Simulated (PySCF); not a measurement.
# C₂H₉BNP: NMR shifts at several levels of theory, part 2 of 2

PySCF 2.14.0. Atoms count from 0. Earlier steps stand in the parts before.

## 9. Shielding tensors: KT2/pcSseg-1

What the job is given:

```
{"job": {"kind": "nmr", "xc": "KT2", "basis": "pcSseg-1", "pop": false}, "charge": 0, "multiplicity": 1}
C     -1.312141    -1.979331     0.948539
C     -0.711827    -0.788066     1.087329
B     -1.143150     0.464495     0.267570
N     -0.474769     1.682456     0.396634
P      2.267360     0.867584    -1.277520
H     -1.011695    -2.864836     1.519785
H     -2.142211    -2.112805     0.245533
H      0.114948    -0.719233     1.809559
H     -2.069361     0.397936    -0.513478
H     -0.720207     2.508563    -0.131970
H      0.318149     1.822317     1.010976
H      1.286047     0.882346    -2.313043
H      1.825203    -0.387035    -0.761303
H      3.265127     0.273819    -2.112576
```

With the program's defaults for keys left out, this is: GIAO KT2/pcSseg-1 NMR shielding, non-relativistic, gas phase.

Output:

```text
coarse grid: 11528 points
cycle   1  E = -508.0539922695  dE =  5.246e-02  |g| = 5.260e-01  |ddm| = 3.053e+00
cycle   2  E = -507.9600162230  dE =  9.398e-02  |g| = 7.996e-01  |ddm| = 1.255e+00
cycle   3  E = -508.1202905454  dE = -1.603e-01  |g| = 1.823e-01  |ddm| = 8.224e-01
cycle   4  E = -508.1300583697  dE = -9.768e-03  |g| = 3.417e-02  |ddm| = 1.789e-01
cycle   5  E = -508.1303022966  dE = -2.439e-04  |g| = 1.867e-02  |ddm| = 4.091e-02
cycle   6  E = -508.1303882953  dE = -8.600e-05  |g| = 5.961e-03  |ddm| = 1.759e-02
cycle   7  E = -508.1303977110  dE = -9.416e-06  |g| = 1.273e-03  |ddm| = 6.121e-03
final grid: 104896 points
cycle   8  E = -508.1411701875  dE = -1.445e-04  |g| = 1.302e-02  |ddm| = 3.339e-02
cycle   9  E = -508.1411355526  dE =  3.463e-05  |g| = 1.666e-02  |ddm| = 2.156e-02
cycle  10  E = -508.1411956362  dE = -6.008e-05  |g| = 4.145e-03  |ddm| = 1.401e-02
cycle  11  E = -508.1411989556  dE = -3.319e-06  |g| = 1.322e-03  |ddm| = 3.410e-03
cycle  12  E = -508.1411994642  dE = -5.086e-07  |g| = 2.091e-04  |ddm| = 1.340e-03
cycle  13  E = -508.1411994754  dE = -1.116e-08  |g| = 9.388e-05  |ddm| = 2.470e-04
cycle  14  E = -508.1411994777  dE = -2.299e-09  |g| = 2.832e-05  |ddm| = 8.689e-05
cycle  15  E = -508.1411994779  dE = -2.207e-10  |g| = 2.901e-06  |ddm| = 2.665e-05
converged SCF energy = -508.1411994779

GIAO shielding tensors (ppm)
atom      isotropic    diamagn.    paramagn.     s11        s22        s33       span
  0 C       44.114     254.269    -210.155    -67.073     44.541    154.875    221.948
  1 C       45.445     259.240    -213.796    -63.695     35.770    164.260    227.955
  2 B       67.956     198.169    -130.213     37.511     56.523    109.834     72.323
  3 N      146.369     318.792    -172.423     52.592    178.371    208.146    155.554
  4 P      583.585     969.325    -385.740    540.829    593.268    616.657     75.828
  5 H       24.975      29.123      -4.148     22.074     24.746     28.105      6.031
  6 H       25.100      30.921      -5.821     21.781     25.018     28.501      6.720
  7 H       25.117      33.303      -8.186     21.411     25.670     28.269      6.858
  8 H       26.572      31.514      -4.942     25.420     26.571     27.725      2.304
  9 H       27.224      30.747      -3.523     23.710     24.846     33.117      9.406
 10 H       27.328      32.476      -5.149     24.094     25.702     32.187      8.093
 11 H       29.337      31.014      -1.676     24.536     27.901     35.575     11.039
 12 H       29.309      32.412      -3.103     24.002     27.754     36.170     12.168
 13 H       29.228      29.039       0.188     24.711     25.472     37.501     12.790
```

Wall time 17 s (1 thread of Arm Neoverse V1, shared host); peak memory 0.73 GiB.

In short: δ C0 139.1, C1 137.8, B2 31.9, N3 117.9, H5 6.20, H6 6.08 ppm.

## 10. Shielding tensors: KT3/pcSseg-1

Settings changed since step 9:

```diff
@@ -1,2 +1,2 @@
-{"job": {"kind": "nmr", "xc": "KT2", "basis": "pcSseg-1", "pop": false}, "charge": 0, "multiplicity": 1}
+{"job": {"kind": "nmr", "xc": "KT3", "basis": "pcSseg-1", "pop": false}, "charge": 0, "multiplicity": 1}
 C     -1.312141    -1.979331     0.948539
```

Method: GIAO KT3/pcSseg-1 NMR shielding, non-relativistic, gas phase.

Output:

```text
coarse grid: 11528 points
cycle   1  E = -507.6126091566  dE =  3.786e-02  |g| = 5.424e-01  |ddm| = 3.075e+00
cycle   2  E = -507.5134371665  dE =  9.917e-02  |g| = 8.215e-01  |ddm| = 1.359e+00
cycle   3  E = -507.6837173657  dE = -1.703e-01  |g| = 1.869e-01  |ddm| = 8.827e-01
cycle   4  E = -507.6939265625  dE = -1.021e-02  |g| = 3.592e-02  |ddm| = 1.804e-01
cycle   5  E = -507.6941790128  dE = -2.525e-04  |g| = 2.092e-02  |ddm| = 4.356e-02
cycle   6  E = -507.6942886601  dE = -1.096e-04  |g| = 6.110e-03  |ddm| = 1.912e-02
cycle   7  E = -507.6942984125  dE = -9.752e-06  |g| = 1.269e-03  |ddm| = 6.438e-03
final grid: 104896 points
cycle   8  E = -507.7024101691  dE = -1.395e-04  |g| = 8.013e-03  |ddm| = 3.553e-02
cycle   9  E = -507.7023963984  dE =  1.377e-05  |g| = 9.430e-03  |ddm| = 9.260e-03
cycle  10  E = -507.7024132042  dE = -1.681e-05  |g| = 3.938e-03  |ddm| = 8.270e-03
cycle  11  E = -507.7024167365  dE = -3.532e-06  |g| = 3.004e-04  |ddm| = 2.578e-03
cycle  12  E = -507.7024167624  dE = -2.586e-08  |g| = 5.566e-05  |ddm| = 3.493e-04
cycle  13  E = -507.7024167625  dE = -1.602e-10  |g| = 4.670e-05  |ddm| = 8.261e-05
cycle  14  E = -507.7024167631  dE = -6.351e-10  |g| = 1.084e-05  |ddm| = 4.790e-05
converged SCF energy = -507.7024167631

GIAO shielding tensors (ppm)
atom      isotropic    diamagn.    paramagn.     s11        s22        s33       span
  0 C       46.064     253.557    -207.493    -64.975     49.013    154.156    219.131
  1 C       46.848     258.357    -211.509    -62.502     39.416    163.630    226.132
  2 B       69.110     198.208    -129.098     38.656     58.517    110.157     71.501
  3 N      148.705     318.224    -169.518     59.094    180.665    206.357    147.263
  4 P      573.339     968.938    -395.599    534.349    582.457    603.212     68.863
  5 H       25.166      29.325      -4.159     22.195     24.970     28.334      6.139
  6 H       25.283      31.107      -5.824     21.946     25.226     28.676      6.730
  7 H       25.283      33.580      -8.297     21.446     25.880     28.523      7.076
  8 H       26.831      31.671      -4.841     25.661     26.805     28.026      2.365
  9 H       27.443      30.952      -3.509     23.988     25.096     33.245      9.257
 10 H       27.552      32.679      -5.128     24.454     25.820     32.380      7.926
 11 H       29.493      31.244      -1.751     24.771     28.179     35.529     10.759
 12 H       29.430      32.587      -3.157     24.220     27.965     36.104     11.885
 13 H       29.421      29.244       0.177     25.004     25.847     37.413     12.409
```

Run time: 16 s. Hardware: 1 thread of Arm Neoverse V1, shared host; peak memory 0.73 GiB.

In short: δ C0 136.2, C1 135.5, B2 31.4, N3 113.3, H5 6.15, H6 6.04 ppm.

## 11. NMR shieldings: B97-D/pcSseg-1

Settings changed since step 10:

```diff
@@ -1,2 +1,2 @@
-{"job": {"kind": "nmr", "xc": "KT3", "basis": "pcSseg-1", "pop": false}, "charge": 0, "multiplicity": 1}
+{"job": {"kind": "nmr", "xc": "B97-D", "basis": "pcSseg-1", "pop": false}, "charge": 0, "multiplicity": 1}
 C     -1.312141    -1.979331     0.948539
```

Level: GIAO B97-D/pcSseg-1 NMR shielding, non-relativistic, gas phase.

Output:

```text
coarse grid: 11528 points
cycle   1  E = -502.3515032262  dE =  1.680e-02  |g| = 5.339e-01  |ddm| = 3.077e+00
cycle   2  E = -502.2515209360  dE =  9.998e-02  |g| = 8.284e-01  |ddm| = 1.247e+00
cycle   3  E = -502.4196220168  dE = -1.681e-01  |g| = 1.833e-01  |ddm| = 8.223e-01
cycle   4  E = -502.4292052278  dE = -9.583e-03  |g| = 3.834e-02  |ddm| = 1.745e-01
cycle   5  E = -502.4294905474  dE = -2.853e-04  |g| = 2.194e-02  |ddm| = 4.360e-02
cycle   6  E = -502.4296105519  dE = -1.200e-04  |g| = 6.265e-03  |ddm| = 1.943e-02
cycle   7  E = -502.4296205899  dE = -1.004e-05  |g| = 1.560e-03  |ddm| = 6.734e-03
cycle   8  E = -502.4296211812  dE = -5.913e-07  |g| = 2.492e-04  |ddm| = 1.628e-03
final grid: 104896 points
cycle   9  E = -502.4487015489  dE = -6.272e-05  |g| = 9.203e-03  |ddm| = 2.973e-02
cycle  10  E = -502.4486630993  dE =  3.845e-05  |g| = 1.561e-02  |ddm| = 1.565e-02
cycle  11  E = -502.4487185963  dE = -5.550e-05  |g| = 2.401e-03  |ddm| = 1.031e-02
cycle  12  E = -502.4487198387  dE = -1.242e-06  |g| = 8.493e-04  |ddm| = 2.375e-03
cycle  13  E = -502.4487200151  dE = -1.764e-07  |g| = 1.991e-04  |ddm| = 7.678e-04
cycle  14  E = -502.4487200263  dE = -1.126e-08  |g| = 4.873e-05  |ddm| = 1.989e-04
cycle  15  E = -502.4487200269  dE = -6.110e-10  |g| = 1.363e-05  |ddm| = 5.328e-05
converged SCF energy = -502.4487200269

GIAO shielding tensors (ppm)
atom      isotropic    diamagn.    paramagn.     s11        s22        s33       span
  0 C       36.614     253.284    -216.671    -78.888     38.076    150.654    229.542
  1 C       37.227     258.083    -220.856    -77.365     27.485    161.561    238.926
  2 B       64.793     197.051    -132.258     32.936     53.613    107.831     74.896
  3 N      144.608     318.058    -173.450     52.835    176.607    204.382    151.547
  4 P      552.970     967.944    -414.974    512.267    562.174    584.470     72.204
  5 H       25.154      29.293      -4.138     22.099     25.091     28.273      6.174
  6 H       25.237      31.057      -5.820     21.782     25.292     28.638      6.856
  7 H       25.242      33.386      -8.144     21.043     26.002     28.682      7.639
  8 H       26.818      31.955      -5.136     25.559     26.812     28.084      2.525
  9 H       27.555      30.909      -3.354     24.158     25.296     33.212      9.054
 10 H       27.640      32.555      -4.915     24.658     25.948     32.312      7.654
 11 H       29.516      31.203      -1.686     24.824     28.283     35.442     10.617
 12 H       29.461      32.527      -3.067     24.285     28.069     36.028     11.743
 13 H       29.432      29.219       0.213     25.032     25.906     37.358     12.326
```

Run time: 17 s. Hardware: 1 thread of Arm Neoverse V1, shared host; peak memory 0.73 GiB.

Key values: δ C0 142.6, C1 141.9, B2 33.4, N3 116.2, H5 6.26, H6 6.17 ppm.

## 12. NMR shieldings: B3LYP/pcSseg-1

Settings changed since step 11:

```diff
@@ -1,2 +1,2 @@
-{"job": {"kind": "nmr", "xc": "B97-D", "basis": "pcSseg-1", "pop": false}, "charge": 0, "multiplicity": 1}
+{"job": {"kind": "nmr", "xc": "B3LYP", "basis": "pcSseg-1", "pop": false}, "charge": 0, "multiplicity": 1}
 C     -1.312141    -1.979331     0.948539
```

Level: GIAO B3LYP/pcSseg-1 NMR shielding, non-relativistic, gas phase.

Output:

```text
coarse grid: 11528 points
cycle   1  E = -502.5086763518  dE =  4.565e-02  |g| = 4.577e-01  |ddm| = 3.025e+00
cycle   2  E = -502.4813716979  dE =  2.730e-02  |g| = 5.777e-01  |ddm| = 8.583e-01
cycle   3  E = -502.5607929529  dE = -7.942e-02  |g| = 1.010e-01  |ddm| = 5.020e-01
cycle   4  E = -502.5632813305  dE = -2.488e-03  |g| = 2.944e-02  |ddm| = 9.523e-02
cycle   5  E = -502.5634818007  dE = -2.005e-04  |g| = 9.538e-03  |ddm| = 2.409e-02
cycle   6  E = -502.5635031631  dE = -2.136e-05  |g| = 3.487e-03  |ddm| = 9.066e-03
cycle   7  E = -502.5635059729  dE = -2.810e-06  |g| = 8.644e-04  |ddm| = 3.006e-03
final grid: 104896 points
cycle   8  E = -502.5947837932  dE = -2.159e-05  |g| = 6.003e-03  |ddm| = 1.726e-02
cycle   9  E = -502.5947781978  dE =  5.595e-06  |g| = 7.846e-03  |ddm| = 9.463e-03
cycle  10  E = -502.5947921694  dE = -1.397e-05  |g| = 1.031e-03  |ddm| = 5.429e-03
cycle  11  E = -502.5947924326  dE = -2.632e-07  |g| = 1.561e-04  |ddm| = 8.188e-04
cycle  12  E = -502.5947924372  dE = -4.589e-09  |g| = 8.775e-05  |ddm| = 1.671e-04
cycle  13  E = -502.5947924390  dE = -1.861e-09  |g| = 1.987e-05  |ddm| = 7.309e-05
cycle  14  E = -502.5947924391  dE = -9.527e-11  |g| = 4.223e-06  |ddm| = 1.856e-05
converged SCF energy = -502.5947924391

GIAO shielding tensors (ppm)
atom      isotropic    diamagn.    paramagn.     s11        s22        s33       span
  0 C       29.495     253.325    -223.830    -97.088     34.098    151.474    248.562
  1 C       30.200     258.441    -228.241    -94.115     22.274    162.440    256.555
  2 B       60.499     196.056    -135.557     26.082     48.023    107.390     81.308
  3 N      143.559     318.259    -174.700     46.075    178.060    206.543    160.467
  4 P      551.646     967.033    -415.386    511.215    560.321    583.403     72.188
  5 H       25.108      29.228      -4.120     21.886     24.981     28.457      6.571
  6 H       25.171      30.972      -5.800     21.541     25.180     28.794      7.252
  7 H       25.179      33.348      -8.169     20.799     25.861     28.878      8.078
  8 H       26.727      31.790      -5.063     25.402     26.672     28.106      2.703
  9 H       27.554      30.892      -3.338     24.053     25.206     33.402      9.348
 10 H       27.674      32.495      -4.821     24.743     25.804     32.476      7.733
 11 H       29.515      31.157      -1.642     24.771     28.205     35.569     10.799
 12 H       29.466      32.461      -2.995     24.226     28.012     36.159     11.932
 13 H       29.445      29.241       0.204     25.002     25.849     37.483     12.480
```

It took 11 s on 1 thread of Arm Neoverse V1, shared host; peak memory 0.73 GiB.

Key values: δ C0 149.7, C1 149.0, B2 37.3, N3 120.0, H5 6.27, H6 6.21 ppm.

## 13. Side by side: NMR shifts

Shifts (ppm) of some atoms, chosen among heavy atoms and hydrogens apart, with basis size and wall time:

```tsv
run	C0	C1	H9	H10	B2	N3	P4	functions	time
HF/pcSseg-1	151.5	145.8	3.52	3.38	40.6	97.5	-228.7	137	5.2 s
LDA/pcSseg-1	156.2	156.0	4.22	4.11	37.4	137.7	-292.5	137	14 s
PBE/pcSseg-1	148.2	147.8	4.04	3.93	34.5	126.5	-265.8	137	17 s
BLYP/pcSseg-1	147.1	148.3	3.90	3.80	35.3	125.8	-255.7	137	17 s
BP86/pcSseg-1	148.0	147.4	3.99	3.91	34.4	123.8	-263.5	137	16 s
OPBE/pcSseg-1	142.3	140.7	4.06	3.98	31.9	117.9	-252.5	137	17 s
KT2/pcSseg-1	139.1	137.8	3.95	3.85	31.9	117.9	-258.2	137	17 s
KT3/pcSseg-1	136.2	135.5	3.88	3.77	31.4	113.3	-241.0	137	16 s
B97-D/pcSseg-1	142.6	141.9	3.85	3.77	33.4	116.2	-245.2	137	17 s
B3LYP/pcSseg-1	149.7	149.0	3.83	3.71	37.3	120.0	-254.2	137	11 s
```

## 14. Summary of results

This closing draws on all 2 parts.

```
                                 quantity                                                     value
                              point group                                                        C1
     rotational constants (main isotopes)                                      4.86, 1.39, 1.14 GHz
     ¹³C shifts against TMS (HF/pcSseg-1)                                          151.5, 145.8 ppm
      ¹H shifts against TMS (HF/pcSseg-1)  6.36, 6.35, 6.15, 4.63, 3.52, 3.38, 2.12, 2.08, 2.06 ppm
¹¹B shifts against BF3·OEt2 (HF/pcSseg-1)                                                  40.6 ppm
     ¹⁵N shifts against NH3 (HF/pcSseg-1)                                                  97.5 ppm
   ³¹P shifts against H3PO4 (HF/pcSseg-1)                                                -228.7 ppm
                 range of the shift of P4                                      -292.5 to -228.7 ppm
```

Single values in the summary come from the first sound run of each kind (HF/pcSseg-1), which need not be the best level. The start of the PBE0/def2-SVP relaxation was shaken at random by about 0.01 Å, so part of the energy gained, and of the first lengths quoted, undoes that. The structure rearranged or came apart on optimisation; the results belong to the end geometry, not to the formula as drawn. Shifts at one fixed geometry are not the observed spectrum, which averages over the motion. In ppm, P4 moves most: its shift spreads over 63.8 ppm, from -292.5 (LDA/pcSseg-1) to -228.7 (HF/pcSseg-1). Most of that comes from the computed reference, not from the atom's own shielding.
